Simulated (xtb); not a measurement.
# CH4ClFOSi (SMILES O[SiH2]C(F)Cl) at GFN2-xTB (ddCOSMO chcl3)

Wanted: a structure relaxation of CH4ClFOSi. 

The calculation is run with xtb 6.7.1.

6 further runs of the same task are left out: 1 that didn't finish, 5 set aside as unsound or not needed.

## (1) The system as given

CH4ClFOSi has 9 atoms, charge 0, and is taken as a singlet. As SMILES, `O[SiH2]C(F)Cl`. All atoms were displaced at random from a relaxed shape. The run starts from this shape.

Bond lengths: O1–Si2 1.276 Å, Si2–C3 2.079 Å, C3–F4 1.237 Å, C3–Cl5 1.622 Å, O1–H6 1.026 Å, Si2–H7 1.297 Å, Si2–H8 1.554 Å, C3–H9 1.276 Å. Some angles: O1–Si2–C3 102.5°, Si2–C3–F4 113.8°, Si2–C3–Cl5 100.6°, F4–C3–Cl5 128.1°, O1–Si2–H7 122.9°, O1–Si2–H8 106.0°, C3–Si2–H7 99.4°, C3–Si2–H8 97.8°, Si2–O1–H6 130.8°, Si2–C3–H9 107.7°.

## (2) A geometry optimisation at GFN2-xTB (ddCOSMO chcl3)

Input file mol.coord:

```
$coord
     -2.070068357877     -0.724114705065     -2.013427596744  o
      0.209500707354     -1.296446607800     -1.471815081891  si
      0.887755538827      0.864530804755      1.738154971622  c
      2.797762204222      0.220846623007      2.922812940793  f
      0.153991892170      3.655712982611      0.703019692336  cl
     -2.819344766291      0.880512218591     -2.803378470264  h
      2.119414776170     -0.596595986175     -2.838374308366  h
      0.097247196099     -3.924707937547     -0.166847698995  h
     -0.963250097505      0.536514033769      3.247278916391  h
$end
```

Launch:

```sh
$ xtb mol.coord --cosmo chcl3 --opt sloppy --norestart --gfn 2 -c 0 > out.txt
```

Log:

```text
* xtb version 6.7.1
[...]
      * Solvation model:               COSMO
        Solvent                        chcl3
[...]
        Solvent mass                       1.1938E+02 g/mol
[...]
          :  # basis functions                  36          :
[...]
          :  # electrons                        32          :
[...]
          :  Hamiltonian                  GFN2-xTB          :
[...]
          :  net charge                          0          :
          :  unpaired electrons                  0          :
[...]
   *** convergence criteria satisfied after 16 iterations ***
[...]
   *** GEOMETRY OPTIMIZATION CONVERGED AFTER 8 ITERATIONS ***
[...]
   *** convergence criteria satisfied after 3 iterations ***
[...]
         ::                     SUMMARY                     ::
         :::::::::::::::::::::::::::::::::::::::::::::::::::::
         :: total energy             -19.317881804213 Eh    ::
         :: w/o Gsasa/hb/shift       -19.308355758647 Eh    ::
         :: gradient norm              0.003584758530 Eh/a0 ::
         :: HOMO-LUMO gap              5.792779177423 eV    ::
         ::.................................................::
         :: SCC energy               -19.406241987674 Eh    ::
         :: -> isotropic ES            0.058453133643 Eh    ::
         :: -> anisotropic ES         -0.003169266491 Eh    ::
         :: -> anisotropic XC         -0.005236324399 Eh    ::
         :: -> dispersion             -0.005360762484 Eh    ::
         :: -> Gsolv                  -0.019561723267 Eh    ::
         ::    -> Gelec               -0.010035677701 Eh    ::
         ::    -> Gsasa               -0.009526045566 Eh    ::
         ::    -> Ghb                  0.000000000000 Eh    ::
         ::    -> Gshift               0.000000000000 Eh    ::
[...]
        16        2.0000           -0.4041303             -10.9969 (HOMO)
        17                         -0.1912496              -5.2042 (LUMO)
[...]
     #   Z          covCN         q      C6AA      α(0)
     1   8          1.576    -0.440    21.698     6.286
     2  14          3.534     0.524    98.842    19.174
     3   6          3.458     0.094    21.179     6.938
     4   9          0.812    -0.271    11.992     4.091
     5  17          0.963    -0.251   107.110    15.833
     6   1          0.808     0.358     0.569     1.185
     7   1          0.920    -0.033     3.708     3.012
     8   1          0.920    -0.030     3.645     2.986
     9   1          0.924     0.049     2.330     2.387
[...]
     #   Z sym  total        # sym  WBO       # sym  WBO       # sym  WBO
 ---------------------------------------------------------------------------
     1   8      2.253 --     2      1.304     6      0.844
     2  14      3.842 --     1      1.304     7      0.889     8      0.887
                             3      0.734
     3   6      3.712 --     9      0.985     4      0.960     5      0.932
                             2      0.734
     4   9      1.013 --     3      0.960
     5  17      0.993 --     3      0.932
     6   1      0.872 --     1      0.844
     7   1      0.999 --     2      0.889
     8   1      0.999 --     2      0.887
     9   1      0.998 --     3      0.985
 ---------------------------------------------------------------------------
[...]
molecular dipole:
                 x           y           z       tot (Debye)
 q only:       -0.850      -0.966      -1.352
   full:       -0.761      -0.375      -0.893       3.131
molecular quadrupole (traceless):
[...]
          | TOTAL ENERGY              -19.317881804213 Eh   |
          | GRADIENT NORM               0.003584758530 Eh/α |
          | HOMO-LUMO GAP               5.792779177423 eV   |
           -------------------------------------------------
[...]
```

Standard error:

```text
normal termination of xtb
```

It took 0.53 s on 1 thread of Arm Neoverse V1, shared host.

The path in brief:

```tsv
step	energy from the first frame kept (eV)
0	0.0000
1	-5.9105
2	-6.7615
3	-7.0688
4	-7.1254
5	-7.1339
6	-7.1385
7	-7.1400
```

After the run. Bond lengths: O1–Si2 1.608 Å, Si2–C3 1.950 Å, C3–F4 1.371 Å, C3–Cl5 1.801 Å, O1–H6 0.958 Å, Si2–H7 1.458 Å, Si2–H8 1.456 Å, C3–H9 1.093 Å. Some angles: O1–Si2–C3 108.5°, Si2–C3–F4 111.6°, Si2–C3–Cl5 111.0°, F4–C3–Cl5 107.0°, O1–Si2–H7 114.7°, O1–Si2–H8 104.1°, C3–Si2–H7 105.4°, C3–Si2–H8 106.3°, Si2–O1–H6 125.9°, Si2–C3–H9 115.2°.

## (3) Outcome

At GFN2-xTB (ddCOSMO chcl3):

```
                      quantity          value
       total energy at the end   -19.31788 Eh
                 dipole moment         3.13 D
                   HOMO energy      -11.00 eV
                   LUMO energy       -5.20 eV
                 HOMO–LUMO gap        5.79 eV
             dispersion energy  -14.07 kJ/mol
    solvent term in the energy   -51.4 kJ/mol
mean polarisability (D4 model)     61.9 bohr³
```

In words: At the final geometry: Bond lengths: O1–Si2 1.608 Å, Si2–C3 1.950 Å, C3–F4 1.371 Å, C3–Cl5 1.801 Å, O1–H6 0.958 Å, Si2–H7 1.458 Å, Si2–H8 1.456 Å, C3–H9 1.093 Å. Some angles: O1–Si2–C3 108.5°, Si2–C3–F4 111.6°, Si2–C3–Cl5 111.0°, F4–C3–Cl5 107.0°, O1–Si2–H7 114.7°, O1–Si2–H8 104.1°, C3–Si2–H7 105.4°, C3–Si2–H8 106.3°, Si2–O1–H6 125.9°, Si2–C3–H9 115.2°. The optimisation took 8 steps and changed the energy by -7.140 eV.
